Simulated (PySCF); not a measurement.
# C6H8O2: a tour of settings

Aim: see how C6H8O2 (`C=C(C(=O)O)C1CC1`) answers to the choice of functional, basis, grid and SCF options, and what happens with inputs that are wrong on purpose.

The runs use PySCF 2.14.0, with density-fitted response routines of our own; the level of theory stands in each step. All values are computed, except where a source is named. Atoms count from 0, in the outputs and in this text.

### Step 1. The starting structure

16 atoms, charge 0, multiplicity 1; geometry from: GFN2-xTB.

Bonds of the start (Å): C0–C1 1.33, C1–C2 1.49, C2–O3 1.21, C2–O4 1.34, C1–C5 1.48, C5–C6 1.51, C6–C7 1.49, C7–C5 1.51, C0–H8 1.08, C0–H9 1.08, O4–H10 0.97, C5–H11 1.08, C6–H12 1.08, C6–H13 1.08, C7–H14 1.08, C7–H15 1.08.

### Step 2. Nuclear shieldings: PBE0/pcSseg-1

What the job is given:

```
{"job": {"kind": "nmr", "xc": "PBE0", "basis": "pcSseg-1"}, "charge": 0, "multiplicity": 1}
C     -0.606015    -1.031228     1.307579
C     -0.661421    -0.220052     0.249594
C     -2.012167     0.122374    -0.266828
O     -3.047336    -0.281919     0.200963
O     -1.997686     0.943578    -1.330210
C      0.510624     0.357003    -0.440111
C      1.736800     0.746385     0.346716
C      1.787387    -0.436277    -0.558120
H     -1.515072    -1.404127     1.746443
H      0.321184    -1.339972     1.756519
H     -2.908702     1.120745    -1.612218
H      0.255596     0.988247    -1.279562
H      2.257959     1.645004     0.053640
H      1.720398     0.580097     1.412866
H      1.807090    -1.421663    -0.118973
H      2.343763    -0.359252    -1.479708
```

Level: GIAO PBE0/pcSseg-1 NMR shielding, non-relativistic, gas phase.

The run is started by

```
OMP_NUM_THREADS=1 python probes_run.py task.json out
```

The driver reads the jobs from task.json and runs them one after another.

Log:

```text
coarse grid: 13648 points
cycle   1  E = -383.1551654847  dE =  1.447e+00  |g| = 9.304e-01  |ddm| = 3.665e+00
cycle   2  E = -382.8290035026  dE =  3.262e-01  |g| = 1.627e+00  |ddm| = 2.156e+00
cycle   3  E = -383.3027532845  dE = -4.737e-01  |g| = 3.040e-01  |ddm| = 1.607e+00
cycle   4  E = -383.3197776857  dE = -1.702e-02  |g| = 7.842e-02  |ddm| = 2.745e-01
cycle   5  E = -383.3207211336  dE = -9.434e-04  |g| = 2.365e-02  |ddm| = 6.188e-02
cycle   6  E = -383.3208483196  dE = -1.272e-04  |g| = 4.765e-03  |ddm| = 2.332e-02
cycle   7  E = -383.3208528903  dE = -4.571e-06  |g| = 1.705e-03  |ddm| = 5.613e-03
final grid: 132640 points
cycle   8  E = -383.3901247916  dE = -3.609e-05  |g| = 1.318e-02  |ddm| = 3.821e-02
cycle   9  E = -383.3900721043  dE =  5.269e-05  |g| = 2.130e-02  |ddm| = 2.827e-02
cycle  10  E = -383.3901583937  dE = -8.629e-05  |g| = 3.192e-03  |ddm| = 1.887e-02
cycle  11  E = -383.3901603088  dE = -1.915e-06  |g| = 4.277e-04  |ddm| = 2.418e-03
cycle  12  E = -383.3901603370  dE = -2.826e-08  |g| = 1.770e-04  |ddm| = 4.700e-04
cycle  13  E = -383.3901603436  dE = -6.596e-09  |g| = 4.982e-05  |ddm| = 1.912e-04
cycle  14  E = -383.3901603442  dE = -5.266e-10  |g| = 1.811e-05  |ddm| = 5.447e-05
converged SCF energy = -383.3901603442

GIAO shielding tensors (ppm)
atom      isotropic    diamagn.    paramagn.     s11        s22        s33       span
  0 C       58.619     253.816    -195.197    -61.115     58.099    178.872    239.986
  1 C       35.787     257.185    -221.398    -77.914     44.390    140.885    218.799
  2 C       16.470     245.591    -229.121    -83.911     58.881     74.440    158.352
  3 O      -73.093     400.766    -473.860   -287.416   -221.098    289.234    576.650
  4 O      129.391     392.039    -262.648    -12.065    160.246    239.991    252.055
  5 C      175.670     246.568     -70.898    139.486    165.426    222.099     82.613
  6 C      169.663     252.921     -83.259    134.552    171.724    202.713     68.161
  7 C      169.795     252.928     -83.133    134.917    171.756    202.713     67.796
  8 H       24.920      30.466      -5.546     22.932     23.155     28.673      5.741
  9 H       26.372      32.429      -6.056     21.976     24.886     32.256     10.280
 10 H       25.435      29.184      -3.749     20.541     22.416     33.348     12.807
 11 H       29.514      31.931      -2.417     21.063     28.820     38.659     17.596
 12 H       30.680      30.490       0.190     24.794     26.606     40.641     15.847
 13 H       31.270      32.076      -0.806     25.888     29.219     38.702     12.814
 14 H       31.266      32.088      -0.822     25.881     29.211     38.706     12.826
 15 H       30.685      30.491       0.194     24.793     26.612     40.649     15.856
```

Wall time 30 s (1 thread of Arm Neoverse V1, shared host); peak memory 0.79 GiB.

Shifts follow as δ = σ(reference) − σ, with reference shieldings (ppm) from runs at the same level and on the same kind of geometry: 1H TMS 31.72, 13C TMS 186.9, 17O H2O 336.1. The references are single molecules in the gas phase, so shifts against H2O, NH3, PH3, H3PO4 or CFCl3 are not on the usual liquid scales and can be off by tens of ppm. Atoms listed in one row are averaged.

| atoms | environment | σ (ppm) | δ (ppm) | δ scaled to CDCl3 |
| --- | --- | --- | --- | --- |
| C2 | carboxylic acid carbon | 16.5 | 170.5 | 164.4 |
| C1 | α carbon of a C=C–C=O unit | 35.8 | 151.1 | 145.6 |
| C0 | β carbon of a C=C–C=O unit | 58.6 | 128.3 | 123.3 |
| C6, C7 | three-membered-ring carbon | 169.7 | 17.2 | 14.9 |
| C5 | three-membered-ring carbon | 175.7 | 11.3 | 9.1 |
| H8 | hydrogen on a β carbon of a C=C–C=O unit | 24.92 | 6.80 | 6.51 |
| H10 | hydrogen on an acid hydroxyl oxygen | 25.44 | 6.28 | – |
| H9 | hydrogen on a β carbon of a C=C–C=O unit | 26.37 | 5.34 | 5.14 |
| H11 | hydrogen on a three-membered-ring carbon | 29.51 | 2.20 | 2.18 |
| H12, H15 | hydrogen on a three-membered-ring carbon | 30.68 | 1.03 | 1.08 |
| H13, H14 | hydrogen on a three-membered-ring carbon | 31.27 | 0.45 | 0.53 |
| O3 | carbonyl oxygen | -73.1 | 409.2 | – |
| O4 | acid hydroxyl oxygen | 129.4 | 206.7 | – |

The scaled column applies a straight-line fit of computed shieldings to shifts measured in CDCl3 (root-mean-square error 0.16 ppm for H, 1.9 ppm for C).

Charges from the same density, by scheme (e):

```csv
atoms,Mulliken,IAO,Hirshfeld,ESP fit
C0,-0.01,-0.28,-0.08,-0.44
C1,-0.41,-0.04,-0.01,0.00
C2,0.58,0.52,0.21,0.72
O3,-0.41,-0.47,-0.27,-0.55
O4,-0.38,-0.48,-0.16,-0.64
C5,-0.18,-0.15,-0.05,-0.14
"C6, C7",-0.17,-0.28,-0.08,-0.29
```

Mayer bond orders: C0–C1 1.95, C1–C2 0.96, C2–O3 1.95, C2–O4 1.13, C1–C5 0.99, C5–C6 0.93, C6–C7 0.98, C7–C5 0.93.

Ring of atoms C5, C6, C7: NICS(0) -43.7, NICS(1) -7.9, NICS(1)zz -23.6 ppm (means of both faces).

In rings of three or four atoms NICS is ruled by the nearby σ bonds, so it says little on aromaticity.

Orbitals, density, ELF and potential are computed afterwards from the orbital file.

Frontier orbitals at PBE0/pcSseg-1, with the share of their density that lies nearest to each atom:

```
orbital  energy (eV)                                   lies on
   HOMO        -7.30                 C0 29 %; C1 20 %; C5 13 %
   LUMO        -1.35  C0 25 %; C1, C2 about 18 % each; O3 12 %
```

ELF in a plane through or near 10 of the atoms.

Values, 10 rows by 14 columns:
```
0.00 0.00 0.00 0.00 0.00 0.00 0.00 0.00 0.00 0.00 0.00 0.00 0.00 0.00
0.00 0.00 0.00 0.00 0.00 0.00 0.01 0.01 0.02 0.01 0.00 0.00 0.00 0.00
0.00 0.00 0.00 0.00 0.00 0.69 0.98 0.44 0.97 0.99 0.02 0.00 0.00 0.00
0.00 0.00 0.00 0.00 0.00 0.27 0.99 0.39 0.85 0.66 0.25 0.33 0.02 0.00
0.00 0.00 0.00 0.08 0.15 0.05 0.04 0.72 0.54 0.17 0.76 0.87 0.36 0.00
0.00 0.00 0.01 0.29 0.90 0.65 0.26 0.93 0.83 0.50 0.67 0.81 0.50 0.00
0.00 0.00 0.00 0.03 0.11 0.13 0.84 0.91 0.16 0.55 0.73 0.36 0.00 0.00
0.00 0.00 0.00 0.00 0.00 0.02 0.93 0.83 0.36 0.82 0.73 0.88 0.02 0.00
0.00 0.00 0.00 0.00 0.00 0.00 0.00 0.00 0.00 0.03 0.01 0.00 0.00 0.00
0.00 0.00 0.00 0.00 0.00 0.00 0.00 0.00 0.00 0.00 0.00 0.00 0.00 0.00
```
The map spans 11.2 Å across and 9.9 Å up, centred on the molecule. Atoms in the plane (x, y in Å): C0 (0.5, 1.7), C1 (0.6, 0.4), C2 (2.0, -0.2), O3 (3.0, 0.5), O4 (2.1, -1.5), C5 (-0.5, -0.6), H8 (1.4, 2.3), H9 (-0.5, 2.2), H10 (3.0, -1.8), H11 (-0.2, -1.6).

log10 of the density (e/Å³) in the same plane.

Ten even steps from '0' (-4.0) to '9' (1.9):
```
0000000000000000000000000000
0000000000000001110000000000
0000000000112222222100000000
0000000001233444444310000000
0000000012345555555421000000
0000000123456767776433221000
0000001223456789765444432100
0000022344445677665566644200
0000123455545677665678754310
0001234566666679777778754310
0001234567767776678776654210
0001234566668765567765443100
0000123455566765567876532100
0000022334456665567876532000
0000011223345554556665432000
0000000011223333344443311000
0000000000011111222222100000
0000000000000000000000000000
0000000000000000000000000000
0000000000000000000000000000
```
The map spans 11.2 Å across and 9.9 Å up, centred on the molecule. Atoms in the plane (x, y in Å): C0 (0.5, 1.7), C1 (0.6, 0.4), C2 (2.0, -0.2), O3 (3.0, 0.5), O4 (2.1, -1.5), C5 (-0.5, -0.6), H8 (1.4, 2.3), H9 (-0.5, 2.2), H10 (3.0, -1.8), H11 (-0.2, -1.6).

On the surface of density 0.002 e/bohr³ the electrostatic potential runs from -1.63 V near O3 to 2.27 V near H10.

### Step 3. TDDFT and polarisability: PBE0/def2-SVPD

Same as in step 2 but for these lines:

```diff
@@ -1,2 +1,2 @@
-{"job": {"kind": "nmr", "xc": "PBE0", "basis": "pcSseg-1"}, "charge": 0, "multiplicity": 1}
+{"job": {"kind": "uv", "xc": "PBE0", "basis": "def2-SVPD", "nstates": 6, "ntriplets": 2}, "charge": 0, "multiplicity": 1}
 C     -0.606015    -1.031228     1.307579
```

With the program's defaults for keys left out, this is: TDDFT PBE0/def2-SVPD, vertical, gas phase, core orbitals frozen in the response.

Log:

```text
coarse grid: 13648 points
cycle   1  E = -382.9490817479  dE =  1.373e+00  |g| = 8.907e-01  |ddm| = 8.119e+00
cycle   2  E = -382.6184096011  dE =  3.307e-01  |g| = 1.595e+00  |ddm| = 4.683e+00
cycle   3  E = -383.0918621201  dE = -4.735e-01  |g| = 2.874e-01  |ddm| = 3.705e+00
cycle   4  E = -383.1077046605  dE = -1.584e-02  |g| = 7.621e-02  |ddm| = 6.001e-01
cycle   5  E = -383.1086589335  dE = -9.543e-04  |g| = 2.324e-02  |ddm| = 1.389e-01
cycle   6  E = -383.1087875288  dE = -1.286e-04  |g| = 4.483e-03  |ddm| = 6.506e-02
cycle   7  E = -383.1087917886  dE = -4.260e-06  |g| = 1.665e-03  |ddm| = 1.475e-02
final grid: 132640 points
cycle   8  E = -383.1767952051  dE = -4.535e-05  |g| = 1.222e-02  |ddm| = 2.849e-01
cycle   9  E = -383.1767467629  dE =  4.844e-05  |g| = 1.983e-02  |ddm| = 6.845e-02
cycle  10  E = -383.1768257648  dE = -7.900e-05  |g| = 2.903e-03  |ddm| = 3.770e-02
cycle  11  E = -383.1768274207  dE = -1.656e-06  |g| = 4.636e-04  |ddm| = 4.735e-03
cycle  12  E = -383.1768274572  dE = -3.658e-08  |g| = 1.802e-04  |ddm| = 1.400e-03
cycle  13  E = -383.1768274643  dE = -7.051e-09  |g| = 5.713e-05  |ddm| = 6.473e-04
cycle  14  E = -383.1768274650  dE = -7.315e-10  |g| = 2.004e-05  |ddm| = 1.893e-04
converged SCF energy = -383.1768274650

Static polarisability (au): isotropic 75.990, principal 57.760 82.027 88.182

Singlet excitations
state   eV       nm        f      main configurations
  1   4.8030    258.1   0.00014   H-1->L 0.94
  2   5.2580    235.8   0.10858   H->L 0.97
  3   6.3670    194.7   0.00259   H-2->L 0.94
  4   6.8540    180.9   0.00342   H->L+1 0.95
  5   6.8966    179.8   0.08474   H-3->L 0.87, H-1->L+1 0.10
  6   7.1561    173.3   0.00112   H-5->L 0.92

Triplet excitations (Tamm-Dancoff, eV): 3.2790 4.4176
```

Run time: 47 s. Hardware: 1 thread of Arm Neoverse V1, shared host; peak memory 0.88 GiB.

Frontier orbitals and where they lie:

| orbital | eV | atoms |
| --- | --- | --- |
| HOMO−3 | -9.39 | O3 40 %, O4 28 %, C2 11 % |
| HOMO−2 | -9.08 | C7 28 %, C6 28 %, O3 14 % |
| HOMO−1 | -8.06 | O3 57 %, O4 10 %, C2 7 % |
| HOMO | -7.34 | C0 28 %, C1 21 %, C5 14 % |
| LUMO | -1.48 | C0 27 %, C1 20 %, C2 18 % |
| LUMO+1 | 0.45 | O4 35 %, H10 17 %, C2 17 % |
| LUMO+2 | 0.93 | C7 14 %, C6 14 %, H9 12 % |

With each of the 6 states as a Gaussian band of 0.4 eV half-width at 1/e, the curve within the window shown has maxima at 236 nm (ε 4,400), 180 nm (ε 3,600) L/(mol cm). Beyond the last state computed it falls off for lack of states. The curve at chosen wavelengths:

(nm, ε (L/mol/cm)): (166, 525), (171, 1752), (176, 3215), (181, 3550), (186, 2567), (192, 1128), (197, 455), (202, 204), (207, 228), (212, 550), (217, 1261), (222, 2323), (227, 3451), (233, 4310), (238, 4317), (243, 3736), (248, 2845), (253, 1935), (258, 1193), (263, 674), (268, 354), (274, 150), (279, 69), (284, 31), (289, 13), (294, 5)

Leading natural transition orbitals of singlet state 2: the hole lies on C0, C5 about 21 % each; C1 14 %; C6, C7 about 10 % each; the particle on C2 24 %; C0 19 %; O3 15 %.

Leading natural transition orbitals of singlet state 1: the hole lies on O3 69 %; O4 10 %; the particle on C2 28 %; C0 21 %; O3 17 %.

Ground-state properties from the same run:

| property | computed |
| --- | --- |
| dipole moment (D) | 2.17 |
| polarisability (Å³) | 11.26 |
| HOMO–LUMO gap (eV) | 5.86 |
| −ε(HOMO) (eV) | 7.34 |

[end of part 1 of 3]
